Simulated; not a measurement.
# GeH₄: geometry optimisation

The task: find the minimum of GeH₄ nearest to the start.

The runs use an electronic-structure code; RKS B3LYP-D4/def2-TZVPD.

2 further runs of the same task are left out: 2 set aside as unsound or not needed.

### 1 The system as given

SMILES `[GeH4]`, 5 atoms, charge 0, spin multiplicity 1.

Atoms are counted from 1 here; the program's logs count them from 0.

Bond lengths: Ge1–H2 1.545 Å, Ge1–H3 1.545 Å, Ge1–H4 1.545 Å, Ge1–H5 1.545 Å. Angles: H2–Ge1–H3 109.5°, H2–Ge1–H4 109.5°, H2–Ge1–H5 109.5°, H3–Ge1–H4 109.5°, H3–Ge1–H5 109.5°, H4–Ge1–H5 109.5°.

As a file:

```xyz
5
charge 0, multiplicity 1
Ge    0.00001    0.00001   -0.00001
H     1.15629   -0.76160    0.68539
H    -1.24761   -0.03015    0.91059
H    -0.33148   -0.67381   -1.35014
H     0.42279    1.46555   -0.24584
```

### 2 Relaxation

input.yaml

```yaml
crystal:
  periodic: [false, false, false]
  atoms:
    - { symbol: Ge, position_ang: [1.3e-05, 1.3e-05, -8.0e-06] }
    - { symbol: H, position_ang: [1.156286, -0.761603, 0.685385] }
    - { symbol: H, position_ang: [-1.247608, -0.030148, 0.910593] }
    - { symbol: H, position_ang: [-0.331476, -0.673809, -1.350137] }
    - { symbol: H, position_ang: [0.422795, 1.465547, -0.245844] }
basis:
  gaussian: { orbitals: def2-TZVPD }
hamiltonian:
  xc: { name: B3LYP }
  dispersion: d4
output:
  forces: true
relax:
  f_tol: 0.003
  max_steps: 120
```

On the command line:

```
$ dft run input.yaml --threads 1 --pin off --max-ram 2560MiB --backend cpu --events-out ev --progress --plain --runs-dir out
```

Log:

```text
Warning: RAYON_NUM_THREADS=1 ignored (pool sized by the plan → 1); use --threads N
The last accepted step is kept in <dir> (removed where the run ends without a failure and the disk answers)
Engine: dft, aarch64-unknown-linux-gnu
Functional definition: B3LYP
  parameter a0 = 0.2
  parameter ax = 0.72
  parameter ac = 0.81
  exchange = (1 - a0 - ax)*slater_x + ax*b88_x + a0*exact_x
  correlation = (1 - ac)*vwn_rpa_c + ac*lyp_c
618 factors; their error is unknown
mean field evaluation 1: about -56583.9009 eV, gradient 1.9e1 eV
mean field evaluation 2: about -56584.1267 eV, gradient 1.8e1 eV
mean field evaluation 4: about -56584.3136 eV, gradient 3.7e-1 eV
mean field evaluation 8: about -56584.4991 eV, gradient 4.6e-4 eV
mean field -56584.49908081 eV, -2079.4419868689 hartree, gradient 1.5e-5 eV, S^2 0.000000; 0 other end points of the search recorded, 0 dependent functions left out
the calculation of the forces begins
reference -56584.49928790 eV, -2079.4419944793 hartree; 18, 18 occupied and 72, 72 virtual orbitals, 618 factors
relax step   1: F+E_penalty+E_count = -56584.56901608 eV  Δ(F+E_penalty+E_count) = +0.000e0 eV  max|allowed force component| = 1.442e-1 eV/Å  Δτ_max = 0.0000 Å  (21 SCF iters, accepted)
these checks for a lower state are left out or cut short: starts, cluster_reference, orbital_swaps, neighbouring_geometries, increment
618 factors; their error is unknown
mean field evaluation 16: about -56584.5018 eV, gradient 1.1e-4 eV
mean field -56584.50175294 eV, -2079.4420850677 hartree, gradient 2.3e-5 eV, S^2 0.000000; 0 other end points of the search recorded, 0 dependent functions left out
the calculation of the forces begins
reference -56584.50195998 eV, -2079.4420926763 hartree; 18, 18 occupied and 72, 72 virtual orbitals, 618 factors
relax step   2: F+E_penalty+E_count = -56584.57171804 eV  Δ(F+E_penalty+E_count) = -2.702e-3 eV  max|allowed force component| = 1.733e-2 eV/Å  Δτ_max = 0.0080 Å  (26 SCF iters, accepted)
these checks for a lower state are left out or cut short: starts, cluster_reference, orbital_swaps, neighbouring_geometries, increment
618 factors; their error is unknown
mean field -56584.50178804 eV, -2079.4420863576 hartree, gradient 4.2e-5 eV, S^2 0.000000; 0 other end points of the search recorded, 0 dependent functions left out
the calculation of the forces begins
reference -56584.50199507 eV, -2079.4420939658 hartree; 18, 18 occupied and 72, 72 virtual orbitals, 618 factors
relax step   3: F+E_penalty+E_count = -56584.57175731 eV  Δ(F+E_penalty+E_count) = -3.927e-5 eV  max|allowed force component| = 8.994e-5 eV/Å  Δτ_max = 0.0011 Å  (18 SCF iters, accepted)
618 factors; their error is unknown
mean field evaluation 32: about -56584.5018 eV, gradient 4.5e-4 eV
mean field -56584.50178804 eV, -2079.4420863576 hartree, gradient 4.2e-5 eV, S^2 0.000000; 1 other end points of the search recorded, 0 dependent functions left out
the calculation of the forces begins
reference -56584.50199507 eV, -2079.4420939658 hartree; 18, 18 occupied and 72, 72 virtual orbitals, 618 factors
Total energy: -56584.57196435 eV, -2079.4446652893 hartree
Atom 0 at     0.000008     0.000008    -0.000006 Å, force    -0.000029    -0.000034     0.000016 eV/Å
Atom 1 at     1.149563    -0.757113     0.681388 Å, force     0.000084     0.000034     0.000029 eV/Å
Atom 2 at    -1.240364    -0.029971     0.905300 Å, force    -0.000090     0.000005     0.000059 eV/Å
Atom 3 at    -0.329544    -0.669844    -1.342280 Å, force    -0.000012     0.000022    -0.000085 eV/Å
Atom 4 at     0.420346     1.456921    -0.244414 Å, force     0.000047    -0.000027    -0.000019 eV/Å
Dipole moment:     0.000006     0.000007    -0.000003 e Å
```

Run time: 7.1 s. Hardware: 1 thread of Arm Neoverse V1, shared host; peak memory 0.14 GiB.

Relaxation path:

| step | energy from step 1 (eV) | largest force component (eV/Å) |
| --- | --- | --- |
| 1 | 0.0000 | 0.1442 |
| 2 | -0.0027 | 0.0173 |
| 3 | -0.0027 | 0.0001 |

Close pairs (by a distance rule), those that changed most:

| bond | before (Å) | after (Å) | change (Å) |
| --- | --- | --- | --- |
| Ge1–H5 | 1.545 | 1.536 | -0.009 |
| Ge1–H2 | 1.545 | 1.536 | -0.009 |
| Ge1–H4 | 1.545 | 1.536 | -0.009 |
| Ge1–H3 | 1.545 | 1.536 | -0.009 |

### 3 Summary of results

```
             quantity      value
        energy gained  0.0027 eV
root mean square move    0.008 Å
        dipole moment     0.00 D
```

Bond lengths: Ge1–H2 1.536 Å, Ge1–H3 1.536 Å, Ge1–H4 1.536 Å, Ge1–H5 1.536 Å. Angles: H2–Ge1–H3 109.5°, H2–Ge1–H4 109.5°, H2–Ge1–H5 109.5°, H3–Ge1–H4 109.5°, H3–Ge1–H5 109.5°, H4–Ge1–H5 109.5°. No frequencies were computed here.
